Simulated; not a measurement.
# TiC3: which structure is lowest, part 3 of 4

2 trial structures of TiC3 are relaxed, then compared.

DFT PBE, scalar-relativistic, plane waves, PAW. Earlier steps stand in the parts before.

### 7 A loose first relaxation (candidate B)

input.yaml reads:

```yaml
crystal:
  lattice:
    - [4.2577635204, 0.0, 0.0]
    - [0.0, 4.2577635204, 0.0]
    - [0.0, 0.0, 4.2577635204]
  atoms:
    - { symbol: Ti, position: [0.0, 0.0, 0.0] }
    - { symbol: Ti, position: [0.5, 0.5, 0.5] }
    - { symbol: C, position: [0.0, 0.5, 0.25] }
    - { symbol: C, position: [0.0, 0.5, 0.75] }
    - { symbol: C, position: [0.25, 0.0, 0.5] }
    - { symbol: C, position: [0.75, 0.0, 0.5] }
    - { symbol: C, position: [0.5, 0.75, 0.0] }
    - { symbol: C, position: [0.5, 0.25, 0.0] }
basis:
  ecutwfc: 420
kpoints:
  mp_grid: { grid: [4, 4, 4] }
hamiltonian:
  xc: pbe
scf:
  occupations: { method: gaussian, width: 0.1 }
  lower_state_search: "off"
output:
  forces: true
  stress: true
  eigenvalues: true
relax:
  adjacent_minimum: "off"
  f_tol: 0.04
  max_steps: 70
  cell: { stress_tol: 0.4 }
```

Launch:

```
dft run input.yaml --threads 1 --pin off --max-ram 2560MiB --backend cpu --events-out ev --progress --plain --runs-dir out
```

Standard output:

```text
Warning: RAYON_NUM_THREADS=1 ignored (pool sized by the plan → 1); use --threads N
Engine: dft, x86_64-unknown-linux-gnu
Pseudopotentials: kind: paw
Pseudopotential: Ti, paw, valence charge 12, recommended cutoff 420 eV (normal), Ti.paw
Pseudopotential: C, paw, valence charge 4, recommended cutoff 420 eV (normal), C.paw
Functional definition: PBE
  parameter kappa = 0.804
  parameter beta = 0.06672455060314922
  exchange = pbe_x(kappa = kappa, mu = beta*pi^2/3)
  correlation = pbe_c(beta = beta)
Crystal: 8 atoms, lattice volume = 77.187 Å³
Basis set: ecut = 420 eV, 1503 PW (Γ), exchange–correlation on 60×60×60 points (8 copies of the dense FFT grid, shifted against one another)
Bands: 32, of which v1, the nominal top of the filled ones, is band 24 counted from 1 (23 counted from 0)
Symmetry: 48 space group operations
Space group: Pm-3n (ITA 223), of the structure as read, at distance tolerance 4.3e-5 Å
k-points: 10 of 64
Non-local potential: Ti, projectors of the file, l = 0: 3, l = 1: 2, l = 2: 3, l = 3: 1
Non-local potential: C, projectors of the file, l = 0: 2, l = 1: 2, l = 2: 1
PAW form: soft (Blöchl's): semilocal exchange-correlation on the pseudo side does not see the compensation charge
PAW one-centre angular grid: Ti, 590 points (default); XC on 64 Gauss nodes
PAW one-centre angular grid: C, 110 points (default); XC on 64 Gauss nodes
Initial density: superposition of atomic densities (neutral atoms: chi_scale 0, normalization atom), corrected by the library's trained network
Initial wavefunctions: pseudopotential atomic-orbital guess
Functional: x = pbe(κ = 0.804, μ = 0.2195149727645171), c = pbe(β = 0.06672455060314922)
SCF iter   1: F=—  HF=-6488.448366 eV  |F-HF|=—  |Δ(HF+E_count)|=         —  Δρ=1.05e-2  dr2=1.02e-1  ethr=1.77e-3  ⟨swp⟩=4.0  Hψ=1200  notcnv=0
preconditioner: auto → Kerker (q_TF=auto, 2.521 Å⁻¹)  [metal: Δε(μ)=0.033 eV  Ē_g=7.046 eV  σ=0.100 eV  W_gap=0.18  n_scr=18 (ndim 8)  ℏωp=23.9 eV  f_vac=0.000  D(μ)=6.82/eV (n_scr^D=80)]
SCF iter   2: F=—  HF=-6488.436082 eV  |F-HF|=—  |Δ(HF+E_count)|=   1.23e-2  Δρ=3.91e-3  dr2=7.46e-3  ethr=2.13e-4  ⟨swp⟩=1.9  Hψ=441  notcnv=0  defer=10
SCF iter   3: F=—  HF=-6488.436125 eV  |F-HF|=—  |Δ(HF+E_count)|=   4.29e-5  Δρ=1.51e-3  dr2=7.41e-4  ethr=1.55e-5  ⟨swp⟩=2.0  Hψ=366  notcnv=0  defer=10
SCF iter   4: F=—  HF=-6488.436288 eV  |F-HF|=—  |Δ(HF+E_count)|=   1.63e-4  Δρ=1.81e-4  dr2=1.66e-5  ethr=1.54e-6  ⟨swp⟩=2.8  Hψ=502  notcnv=0  defer=10
SCF iter   5: F=—  HF=-6488.436262 eV  |F-HF|=—  |Δ(HF+E_count)|=   2.64e-5  Δρ=3.19e-5  dr2=7.35e-7  ethr=3.46e-8  ⟨swp⟩=2.1  Hψ=471  notcnv=0  defer=10
SCF iter   6: F=-6488.436262 eV  HF=-6488.436262 eV  |F-HF|=4.66e-9  |Δ(HF+E_count)|=   1.17e-7  Δρ=4.52e-6  dr2=8.72e-9  ethr=2.08e-10  ⟨swp⟩=7.5  Hψ=1143  notcnv=0
SCF 1 converged in 6 iterations: F = -6488.436262 eV  dr2 = 8.72e-9
relax step   1: F+E_penalty+E_count = -6488.43626215 eV  Δ(F+E_penalty+E_count) = +0.000e0 eV  max|allowed force component| = 1.344e-16 eV/Å  Δτ_max = 0.0000 Å  P = -23.602 GPa  Ω = 77.187 Å³  (6 SCF iters, dr2 threshold 1.00e-7 eV, accepted)
Crystal: 8 atoms, lattice volume = 67.550 Å³
Basis set: ecut = 420 eV, 1357 PW (Γ), exchange–correlation on 60×60×60 points (8 copies of the dense FFT grid, shifted against one another)
Initial density: handed on by an earlier stage of this run
Initial wavefunctions: those handed on with the density
iter 1 solved again at ethr=4.93e-5 eV; its pass at ethr=3.10e-3 eV (dr2=2.37e-2 eV) is discarded
SCF iter   1: F=—  HF=-6489.312735 eV  |F-HF|=—  |Δ(HF+E_count)|=         —  Δρ=7.10e-3  dr2=2.31e-2  ethr=4.93e-5  ⟨swp⟩=1.3  Hψ=1751  notcnv=0
preconditioner: auto → Kerker (q_TF=auto, 2.577 Å⁻¹)  [metal: Δε(μ)=0.050 eV  Ē_g=7.701 eV  σ=0.100 eV  W_gap=0.27  n_scr=18 (ndim 8)  ℏωp=25.6 eV  f_vac=0.000  D(μ)=7.17/eV (n_scr^D=92)]
SCF iter   2: F=—  HF=-6489.311533 eV  |F-HF|=—  |Δ(HF+E_count)|=   1.20e-3  Δρ=4.13e-3  dr2=8.40e-3  ethr=4.81e-5  ⟨swp⟩=1.2  Hψ=322  notcnv=0
SCF iter   3: F=—  HF=-6489.310304 eV  |F-HF|=—  |Δ(HF+E_count)|=   1.23e-3  Δρ=7.27e-4  dr2=2.44e-4  ethr=1.75e-5  ⟨swp⟩=2.9  Hψ=515  notcnv=0
SCF iter   4: F=—  HF=-6489.310198 eV  |F-HF|=—  |Δ(HF+E_count)|=   1.06e-4  Δρ=2.02e-4  dr2=2.58e-5  ethr=5.08e-7  ⟨swp⟩=2.9  Hψ=556  notcnv=0
SCF iter   5: F=—  HF=-6489.310202 eV  |F-HF|=—  |Δ(HF+E_count)|=   4.39e-6  Δρ=4.69e-5  dr2=1.14e-6  ethr=5.37e-8  ⟨swp⟩=2.1  Hψ=421  notcnv=0
SCF iter   6: F=-6489.310202 eV  HF=-6489.310202 eV  |F-HF|=3.13e-8  |Δ(HF+E_count)|=   1.31e-8  Δρ=8.00e-6  dr2=5.45e-8  ethr=1.67e-9  ⟨swp⟩=5.0  Hψ=1137  notcnv=0
SCF 2 converged in 6 iterations: F = -6489.310202 eV  dr2 = 5.45e-8
relax step   2: F+E_penalty+E_count = -6489.31020226 eV  Δ(F+E_penalty+E_count) = -8.739e-1 eV  max|allowed force component| = 1.014e-16 eV/Å  Δτ_max = 0.0000 Å  P = -2.250 GPa  Ω = 67.550 Å³  energy of the carried Pulay correction = +2.073e-2 eV  (6 SCF iters, dr2 threshold 8.00e-7 eV, accepted)
Crystal: 8 atoms, lattice volume = 66.674 Å³
Basis set: ecut = 420 eV, 1309 PW (Γ), exchange–correlation on 60×60×60 points (8 copies of the dense FFT grid, shifted against one another)
iter 1 solved again at ethr=6.99e-7 eV; its pass at ethr=3.10e-3 eV (dr2=3.36e-4 eV) is discarded
SCF iter   1: F=—  HF=-6489.317088 eV  |F-HF|=—  |Δ(HF+E_count)|=         —  Δρ=8.06e-4  dr2=3.02e-4  ethr=6.99e-7  ⟨swp⟩=2.0  Hψ=1703  notcnv=0
preconditioner: auto → Kerker (q_TF=auto, 2.583 Å⁻¹)  [metal: Δε(μ)=0.043 eV  Ē_g=7.784 eV  σ=0.100 eV  W_gap=0.23  n_scr=18 (ndim 8)  ℏωp=25.7 eV  f_vac=0.000  D(μ)=6.96/eV (n_scr^D=80)]
SCF iter   2: F=—  HF=-6489.316940 eV  |F-HF|=—  |Δ(HF+E_count)|=   1.49e-4  Δρ=4.71e-4  dr2=1.09e-4  ethr=6.29e-7  ⟨swp⟩=1.0  Hψ=320  notcnv=0
SCF iter   3: F=—  HF=-6489.316923 eV  |F-HF|=—  |Δ(HF+E_count)|=   1.71e-5  Δρ=6.73e-5  dr2=2.24e-6  ethr=2.27e-7  ⟨swp⟩=2.8  Hψ=483  notcnv=0
iter 4 did not close the SCF: its close was put off for the readings that it lacked (scf_convergence_deferred on its scf_iter line)
SCF iter   4: F=-6489.316923 eV  HF=-6489.316923 eV  |F-HF|=1.61e-8  |Δ(HF+E_count)|=   5.71e-7  Δρ=1.32e-5  dr2=9.56e-8  ethr=4.67e-9  ⟨swp⟩=2.8  Hψ=533  notcnv=0
iter 5 did not close the SCF: its close was put off for the readings that it lacked (scf_convergence_deferred on its scf_iter line)
SCF iter   5: F=-6489.316923 eV  HF=-6489.316923 eV  |F-HF|=9.49e-9  |Δ(HF+E_count)|=   1.49e-8  Δρ=4.74e-6  dr2=1.25e-8  ethr=1.99e-10  ⟨swp⟩=2.6  Hψ=546  notcnv=0
SCF iter   6: F=-6489.316923 eV  HF=-6489.316923 eV  |F-HF|=6.38e-10  |Δ(HF+E_count)|=   1.53e-9  Δρ=1.05e-6  dr2=9.55e-10  ethr=2.61e-11  ⟨swp⟩=1.0  Hψ=890  notcnv=0
SCF 3 converged in 6 iterations: F = -6489.316923 eV  dr2 = 9.55e-10
relax step   3: F+E_penalty+E_count = -6489.31692309 eV  Δ(F+E_penalty+E_count) = -6.721e-3 eV  max|allowed force component| = 1.274e-16 eV/Å  Δτ_max = 0.0000 Å  P = +0.565 GPa  Ω = 66.674 Å³  energy of the carried Pulay correction = +2.276e-2 eV  (6 SCF iters, dr2 threshold 8.00e-7 eV, accepted)
Crystal: 8 atoms, lattice volume = 66.848 Å³
iter 1 solved again at ethr=2.93e-8 eV; its pass at ethr=3.10e-3 eV (dr2=1.41e-5 eV) is discarded
SCF iter   1: F=—  HF=-6489.316955 eV  |F-HF|=—  |Δ(HF+E_count)|=         —  Δρ=1.63e-4  dr2=1.24e-5  ethr=2.93e-8  ⟨swp⟩=2.0  Hψ=1640  notcnv=0
preconditioner: auto → Kerker (q_TF=auto, 2.582 Å⁻¹)  [metal: Δε(μ)=0.044 eV  Ē_g=7.770 eV  σ=0.100 eV  W_gap=0.24  n_scr=18 (ndim 8)  ℏωp=25.7 eV  f_vac=0.000  D(μ)=6.99/eV (n_scr^D=80)]
SCF iter   2: F=—  HF=-6489.316821 eV  |F-HF|=—  |Δ(HF+E_count)|=   1.34e-4  Δρ=9.49e-5  dr2=4.43e-6  ethr=2.57e-8  ⟨swp⟩=1.0  Hψ=320  notcnv=0
iter 3 did not close the SCF: its close was put off for the readings that it lacked (scf_convergence_deferred on its scf_iter line)
SCF iter   3: F=-6489.316820 eV  HF=-6489.316820 eV  |F-HF|=1.15e-8  |Δ(HF+E_count)|=   7.18e-7  Δρ=1.34e-5  dr2=9.16e-8  ethr=9.23e-9  ⟨swp⟩=2.7  Hψ=477  notcnv=0
iter 4 did not close the SCF: its close was put off for the readings that it lacked (scf_convergence_deferred on its scf_iter line)
SCF iter   4: F=-6489.316820 eV  HF=-6489.316820 eV  |F-HF|=9.37e-11  |Δ(HF+E_count)|=   2.24e-8  Δρ=2.54e-6  dr2=3.25e-9  ethr=1.91e-10  ⟨swp⟩=2.7  Hψ=517  notcnv=0
iter 5 did not close the SCF: its close was put off for the readings that it lacked (scf_convergence_deferred on its scf_iter line)
SCF iter   5: F=-6489.316820 eV  HF=-6489.316820 eV  |F-HF|=3.10e-10  |Δ(HF+E_count)|=  5.80e-10  Δρ=8.61e-7  dr2=4.08e-10  ethr=6.76e-12  ⟨swp⟩=2.7  Hψ=551  notcnv=0
SCF iter   6: F=-6489.316820 eV  HF=-6489.316820 eV  |F-HF|=3.46e-11  |Δ(HF+E_count)|=  4.82e-11  Δρ=2.28e-7  dr2=4.57e-11  ethr=1.00e-12  ⟨swp⟩=1.0  Hψ=898  notcnv=0
SCF 4 converged in 6 iterations: F = -6489.316820 eV  dr2 = 4.57e-11
relax step   4: F+E_penalty+E_count = -6489.31682048 eV  Δ(F+E_penalty+E_count) = +1.026e-4 eV  max|allowed force component| = 1.619e-16 eV/Å  Δτ_max = 0.0000 Å  P = -0.009 GPa  Ω = 66.848 Å³  energy of the carried Pulay correction = +2.235e-2 eV  (6 SCF iters, dr2 threshold 7.99e-7 eV, accepted)
Initial wavefunctions: pseudopotential atomic-orbital guess (no wavefunctions were taken with the density)
iter 1 solved again at ethr=4.75e-8 eV; its pass at ethr=3.10e-3 eV (dr2=2.28e-5 eV) is discarded
SCF iter   1: F=—  HF=-6489.304045 eV  |F-HF|=—  |Δ(HF+E_count)|=         —  Δρ=4.34e-4  dr2=2.21e-5  ethr=4.75e-8  ⟨swp⟩=2.6  Hψ=1916  notcnv=0
preconditioner: auto → Kerker (q_TF=auto, 2.582 Å⁻¹)  [metal: Δε(μ)=0.044 eV  Ē_g=7.771 eV  σ=0.100 eV  W_gap=0.24  n_scr=18 (ndim 8)  ℏωp=25.7 eV  f_vac=0.000  D(μ)=6.99/eV (n_scr^D=80)]
SCF iter   2: F=—  HF=-6489.303941 eV  |F-HF|=—  |Δ(HF+E_count)|=   1.05e-4  Δρ=2.27e-4  dr2=4.39e-6  ethr=4.61e-8  ⟨swp⟩=2.6  Hψ=450  notcnv=0
SCF iter   3: F=—  HF=-6489.303961 eV  |F-HF|=—  |Δ(HF+E_count)|=   2.03e-5  Δρ=3.69e-5  dr2=1.22e-7  ethr=9.14e-9  ⟨swp⟩=2.0  Hψ=480  notcnv=0
iter 4 did not close the SCF: its close was put off for the readings that it lacked (scf_convergence_deferred on its scf_iter line)
SCF iter   4: F=-6489.303961 eV  HF=-6489.303961 eV  |F-HF|=4.82e-10  |Δ(HF+E_count)|=   2.96e-7  Δρ=3.06e-6  dr2=2.50e-9  ethr=2.54e-10  ⟨swp⟩=2.0  Hψ=485  notcnv=0
iter 5 did not close the SCF: its close was put off for the readings that it lacked (scf_convergence_deferred on its scf_iter line)
SCF iter   5: F=-6489.303961 eV  HF=-6489.303961 eV  |F-HF|=8.73e-11  |Δ(HF+E_count)|=   1.10e-9  Δρ=3.96e-7  dr2=1.21e-10  ethr=5.21e-12  ⟨swp⟩=2.0  Hψ=481  notcnv=0
SCF iter   6: F=-6489.303961 eV  HF=-6489.303961 eV  |F-HF|=0.00e0  |Δ(HF+E_count)|=  1.18e-11  Δρ=7.20e-8  dr2=2.19e-12  ethr=1.00e-12  ⟨swp⟩=1.8  Hψ=815  notcnv=0
SCF 5 converged in 6 iterations: F = -6489.303961 eV  dr2 = 2.19e-12
relax step   5: F+E_penalty+E_count = -6489.30396119 eV  Δ(F+E_penalty+E_count) = +1.286e-2 eV  max|allowed force component| = 1.381e-16 eV/Å  Δτ_max = 0.0000 Å  P = -0.240 GPa  Ω = 66.848 Å³  stress off target by 2.40e-1 GPa  SCF on the basis re-selected at this cell (its energy is not comparable with the rows above)  (6 SCF iters)
basis re-selected at this cell: Δ(F+E_penalty+E_count) = +1.286e-2 eV, ΔP = -0.231 GPa vs the last step (what re-selecting the basis moved, of the pressure what is left beyond the Pulay correction that the steps carried, after the strain that the cell walked since its last selection, with what the two solves' SCF thresholds leave and, on support functions, any second-order correction that the steps lacked; it is no measure of the basis error at this ecutwfc). This SCF's stress stands 2.40e-1 GPa from its target on what of the cell is left free (relax.cell.stress_tol is 4.00e-1 GPa) and its largest allowed force component is 1.38e-16 eV/Å (relax.f_tol is 4.00e-2 eV/Å): within both
SCF converged after 6 iterations
Free energy (F): -6489.303961 eV
Harris-Foulkes:  -6489.303961 eV  (|F-HF|=0.00e0)
Internal energy: -6489.269017 eV  (E = F + TS)
E sigma→0 (E₀):  -6489.286489 eV
Entropy (-TS):   -0.034944 eV (-4.368 meV/atom)
Fermi energy:    13.673611 eV
--- Per-component energies (eV) ---
  E_band       = -157.762781
  E_kinetic    = 1042.022500
  E_local      = -1798.674469  (includes V_loc(G=0)·N_el)
  E_nonlocal   = 178.130020
  E_hartree    = 692.951194
  E_xc         = -479.121235
  E_vxc        = -596.101416  (∫ρ·V_xc dr)
  E_paw        = -2680.909323  (= ΣΔE_a)
  E_vpaw       = -369.041965  (= ΣTr[D̂ρ^β])
  E_aug_tail   = 0.000119  (compensation charges beyond the density's cutoff)
  E_ewald      = -3443.667823
  E_smearing   = -0.034944  (= −TS)
  E_closure    = 0.000000  (closes the sum)
  Σ components = -6489.303961   (vs F -6489.303961, Δ=0.00e0)
--- Forces (eV/Å), atoms counted from 1 ---
  atom   1  Ti    -0.00000000    -0.00000000     0.00000000
  atom   2  Ti    -0.00000000    -0.00000000     0.00000000
  atom   3  C      0.00000000     0.00000000     0.00000000
  atom   4  C     -0.00000000    -0.00000000    -0.00000000
  atom   5  C      0.00000000     0.00000000    -0.00000000
  atom   6  C     -0.00000000    -0.00000000     0.00000000
  atom   7  C      0.00000000    -0.00000000    -0.00000000
  atom   8  C      0.00000000     0.00000000     0.00000000
  max |Σ_I F_I| component: 3.12e-17 eV/Å
--- Stress (GPa, compression-positive) ---
       -0.240306      -0.000000       0.000000
       -0.000000      -0.240306       0.000000
        0.000000       0.000000      -0.240306
  P = ⅓ Tr σ = -0.2403 GPa (-2.403 kbar)
--- Band table (eV; the first three rows and the last of 10) ---
  k-point 0: bands = ["-43.0490", "-43.0288", "-19.4099", "-19.4099", "-19.4099", "-19.3168", "-19.3168", "-19.3168", "-2.3737", "2.0996", "2.0996", "6.0219", "6.0219", "6.0219", "7.9197", "7.9197", "9.3322", "10.0844", "10.0844", "10.0844", "10.3367", "10.3367", "10.3367", "13.3601", "13.3601", "13.3601", "14.9252", "14.9252", "14.9252", "17.3487", "17.3487", "17.8657"]
  k-point 1: bands = ["-43.0457", "-43.0314", "-19.4106", "-19.3955", "-19.3955", "-19.3450", "-19.3297", "-19.3297", "-1.8633", "1.2381", "2.5234", "5.4907", "6.1344", "6.1344", "6.9839", "8.2342", "8.3652", "8.3652", "10.3800", "10.4584", "12.4184", "12.4184", "12.5155", "12.7329", "12.7576", "13.7121", "13.7121", "15.0645", "15.0645", "17.4505", "17.6882", "17.7209"]
  k-point 2: bands = ["-43.0382", "-43.0382", "-19.3921", "-19.3921", "-19.3623", "-19.3623", "-19.3615", "-19.3615", "-0.4850", "-0.4850", "3.7597", "3.7597", "6.3416", "6.3416", "7.5288", "7.5288", "8.0575", "8.0575", "10.9826", "10.9826", "11.4774", "11.4774", "13.4263", "13.4263", "14.2533", "14.2533", "15.9138", "15.9138", "16.0938", "16.0938", "16.4714", "16.4714"]
  k-point 9: bands = ["-43.0366", "-43.0366", "-19.3876", "-19.3876", "-19.3876", "-19.3876", "-19.3876", "-19.3876", "2.3360", "2.3360", "2.3360", "2.3360", "2.3360", "2.3360", "7.6102", "7.6102", "12.1812", "12.1812", "12.1812", "12.1812", "13.6250", "13.6250", "13.6250", "13.6250", "13.6250", "13.6250", "14.3962", "14.3962", "14.3962", "14.3962", "14.3962", "14.3962"]
--- Relaxed structure (4 steps of the walk, 4 accepted, 1 SCFs on fresh bases) ---
  F+E_penalty+E_count = -6489.30396119 eV   max|allowed force component| = 1.381e-16 eV/Å   (the final SCF, on the basis selected at the relaxed cell)
  cell:  # Å, volume = 66.8477 Å³
    - [4.058468673684539, 1.8817940498283615e-33, 1.1555579666323413e-33]
    - [2.138584709079993e-33, 4.058468673684539, 0.0]
    - [7.703719777548943e-34, 0.0, 4.058468673684539]
  atoms:
    - { symbol: Ti, position: [-8.235138531919586e-34, 6.69312527793409e-34, 1.4371018724180906e-35] }
    - { symbol: Ti, position: [0.5, 0.5, 0.5] }
    - { symbol: C, position: [6.932764960040693e-34, 0.5, 0.25] }
    - { symbol: C, position: [7.248456191030895e-34, 0.5, 0.7500000000000001] }
    - { symbol: C, position: [0.25, -1.7692844363704691e-34, 0.5] }
    - { symbol: C, position: [0.7500000000000001, -8.740406469952648e-35, 0.5] }
    - { symbol: C, position: [0.5, 0.7500000000000001, 7.93939886893273e-35] }
    - { symbol: C, position: [0.5, 0.25, -2.991998980280287e-35] }
```

Run time: 6.2 s. Hardware: 1 thread of Intel Xeon 6975P-C (Granite Rapids), shared host; peak memory 0.37 GiB.

Relaxation path:

```csv
step,E - E(step 1) (eV/cell),largest force component (eV/Å),pressure (GPa),volume (Å³)
1,0.0000,0.0000,-23.60,77.19
2,-0.8739,0.0000,-2.25,67.55
3,-0.8807,0.0000,0.57,66.67
4,-0.8806,0.0000,-0.01,66.85
5,-0.8677,0.0000,-0.24,66.85
```

Step 1 is the start. Step 5 repeats the geometry before it on a plane-wave basis chosen anew for that cell, so its energy need not be comparable with the rows above.

|  | before | after | change |
| --- | --- | --- | --- |
| a (Å) | 4.258 | 4.058 | -4.7 % |
| b (Å) | 4.258 | 4.058 | -4.7 % |
| c (Å) | 4.258 | 4.058 | -4.7 % |
| volume (Å³/atom) | 9.65 | 8.36 | -13.4 % |
| shortest distance (Å) | 2.129 | 2.029 | -4.7 % |
| space group (0.01 Å) | Pm-3n | Pm-3n | same |

The run keeps the 48 symmetry operations of the start, so it could not have lowered the symmetry.

[end of part 3 of 4]
